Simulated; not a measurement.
# A Te vacancy in zincblende BeTe, 63 atoms, charge 0, part 2 of 2

PAW. Earlier steps stand in the parts before.

## Step 5: HSE06 on the same atoms

Contents of in.yaml:

```yaml
crystal:
  lattice:
    - [11.209443, 0.000000, 0.000000]
    - [0.000000, 11.209443, 0.000000]
    - [0.000000, 0.000000, 11.209443]
  atoms:
    - { symbol: Be, position: [0.000081, 0.999015, 0.000247] }
    - { symbol: Be, position: [0.998018, 0.990588, 0.500299] }
    - { symbol: Be, position: [0.011216, 0.498472, 0.011380] }
    - { symbol: Be, position: [0.002457, 0.504118, 0.497712] }
    - { symbol: Be, position: [0.500138, 0.990593, 0.998176] }
    - { symbol: Be, position: [0.498467, 0.012071, 0.498633] }
    - { symbol: Be, position: [0.497547, 0.504116, 0.002617] }
    - { symbol: Be, position: [0.429927, 0.479556, 0.430094] }
    - { symbol: Be, position: [0.250552, 0.250622, 0.002490] }
    - { symbol: Be, position: [0.240329, 0.244423, 0.500601] }
    - { symbol: Be, position: [0.251630, 0.745050, 0.003716] }
    - { symbol: Be, position: [0.274220, 0.752246, 0.508985] }
    - { symbol: Be, position: [0.750417, 0.250988, 0.996387] }
    - { symbol: Be, position: [0.745933, 0.251362, 0.496745] }
    - { symbol: Be, position: [0.747346, 0.749084, 0.004347] }
    - { symbol: Be, position: [0.733231, 0.755710, 0.485390] }
    - { symbol: Be, position: [0.249453, 0.996340, 0.249617] }
    - { symbol: Be, position: [0.240856, 0.011940, 0.759305] }
    - { symbol: Be, position: [0.285317, 0.494966, 0.285481] }
    - { symbol: Be, position: [0.249644, 0.493975, 0.746607] }
    - { symbol: Be, position: [0.759138, 0.011937, 0.241023] }
    - { symbol: Be, position: [0.748601, 0.996923, 0.748763] }
    - { symbol: Be, position: [0.746445, 0.493977, 0.249811] }
    - { symbol: Be, position: [0.780175, 0.475989, 0.780339] }
    - { symbol: Be, position: [0.002325, 0.250621, 0.250715] }
    - { symbol: Be, position: [0.996222, 0.250989, 0.750582] }
    - { symbol: Be, position: [0.003556, 0.745054, 0.251798] }
    - { symbol: Be, position: [0.004186, 0.749083, 0.747505] }
    - { symbol: Be, position: [0.500438, 0.244426, 0.240497] }
    - { symbol: Be, position: [0.496582, 0.251361, 0.746093] }
    - { symbol: Be, position: [0.508821, 0.752261, 0.274340] }
    - { symbol: Be, position: [0.485226, 0.755707, 0.733399] }
    - { symbol: Te, position: [0.125470, 0.123448, 0.125634] }
    - { symbol: Te, position: [0.115148, 0.123142, 0.626573] }
    - { symbol: Te, position: [0.140525, 0.617777, 0.140691] }
    - { symbol: Te, position: [0.133782, 0.625989, 0.621179] }
    - { symbol: Te, position: [0.626408, 0.123143, 0.115315] }
    - { symbol: Te, position: [0.626623, 0.128556, 0.626784] }
    - { symbol: Te, position: [0.621017, 0.625987, 0.133940] }
    - { symbol: Te, position: [0.375227, 0.375221, 0.124833] }
    - { symbol: Te, position: [0.368915, 0.369883, 0.617032] }
    - { symbol: Te, position: [0.377935, 0.866446, 0.133142] }
    - { symbol: Te, position: [0.366867, 0.901352, 0.632314] }
    - { symbol: Te, position: [0.875685, 0.373436, 0.125142] }
    - { symbol: Te, position: [0.874348, 0.378781, 0.621273] }
    - { symbol: Te, position: [0.878327, 0.873532, 0.126157] }
    - { symbol: Te, position: [0.866964, 0.865091, 0.623505] }
    - { symbol: Te, position: [0.370980, 0.127687, 0.371144] }
    - { symbol: Te, position: [0.376020, 0.126772, 0.879821] }
    - { symbol: Te, position: [0.506669, 0.663403, 0.506851] }
    - { symbol: Te, position: [0.375661, 0.623810, 0.867936] }
    - { symbol: Te, position: [0.879659, 0.126769, 0.376184] }
    - { symbol: Te, position: [0.873640, 0.122939, 0.873805] }
    - { symbol: Te, position: [0.867771, 0.623811, 0.375827] }
    - { symbol: Te, position: [0.884013, 0.626506, 0.884174] }
    - { symbol: Te, position: [0.124668, 0.375220, 0.375390] }
    - { symbol: Te, position: [0.124978, 0.373435, 0.875849] }
    - { symbol: Te, position: [0.132991, 0.866441, 0.378102] }
    - { symbol: Te, position: [0.125990, 0.873531, 0.878490] }
    - { symbol: Te, position: [0.616869, 0.369887, 0.369083] }
    - { symbol: Te, position: [0.621109, 0.378780, 0.874510] }
    - { symbol: Te, position: [0.632142, 0.901347, 0.367029] }
    - { symbol: Te, position: [0.623344, 0.865092, 0.867127] }
  symmetry: { detect: false }
kpoints:
  mp_grid: { grid: [1, 1, 1], shift: [0.25, 0.25, 0.25] }
hamiltonian:
  xc: hse06
scf:
  occupations: { method: fermi_dirac, width: 0.01 }
output:
  forces: true
  eigenvalues: true
  populations: true
  eigenstates: { kpoints: [[0.25, 0.25, 0.25]], e_range: [-6.0, 6.0], localisation: true }
```

On the command line:

```sh
$ dft run in.yaml --threads 8 --pin off --max-ram 118750MiB --runs-dir r --events-out ev --progress --plain --backend cuda --devices 0, --max-vram 170GiB
```

Only the run's report was kept, not its log:

```
                   item             value
            plane waves             27609
               k points                 1
                  bands               343
              electrons               560
         SCF iterations                21
   outer exchange loops                 2
       free energy (eV)      -219510.3428
E at zero smearing (eV)      -219510.3428
      Fermi energy (eV)             8.430
   largest force (eV/Å)  0.157 on atom 12
```

It took 20 s on 1 × NVIDIA GB200 with 8 threads of Arm Neoverse-V2, shared host; peak host memory 4.2 GiB.

At the single k point (¼, ¼, ¼) the filled levels end at 7.470 eV and the empty ones begin at 9.390 eV, a spacing of 1.92 eV.

The states next to the gap (eigenstates.tsv), from the top filled level:

```
level (eV)  spin  filling  atoms sharing it  main element  its share  largest atom
      0.00  both     2.00               6.4            Be       0.74   Be19 (0.28)
      1.92  both     0.00              13.6            Be       0.70   Be24 (0.23)
      2.07  both     0.00              10.7            Be       0.73   Be31 (0.16)
      2.24  both     0.00              29.8            Be       0.66             –
      2.52  both     0.00              50.4            Be       0.63             –
```

## Step 6: Results

The summary covers parts 1 to 2.

```
                   level         time  top filled to lowest empty (eV)
      PBEsol, relaxation  4.6 s (GPU)                             1.84
                   HSE06   20 s (GPU)                             2.40
HSE06, at the band's top   20 s (GPU)                             1.92
```

```
                   quantity                             value
                 relaxation  4 recorded steps, 0.43 eV gained
              largest shift                     0.20 Å (Be24)
barrier forwards, backwards                     2.28, 2.28 eV
                       jump                      Te by 3.82 Å
            band iterations                                16
    top less start by HSE06                           2.51 eV
```

**In words.** The relaxation lowers the energy by 0.43 eV; the largest shift is 0.20 Å (Be24). The PBEsol barrier is 2.28 eV forwards and 2.28 eV back, about 88 times kT at 300 K. The cell's size and k points aren't converged for it. The top is a first-order saddle. On the same two geometries HSE06 gives 2.51 eV. At the same k points, PBEsol gives a spacing 0.55 eV smaller than the 2.40 eV of HSE06. In a defect cell this spacing can involve defect levels, so it need not be the gap. No spin–orbit coupling is included; with elements this heavy it would shift the edges.
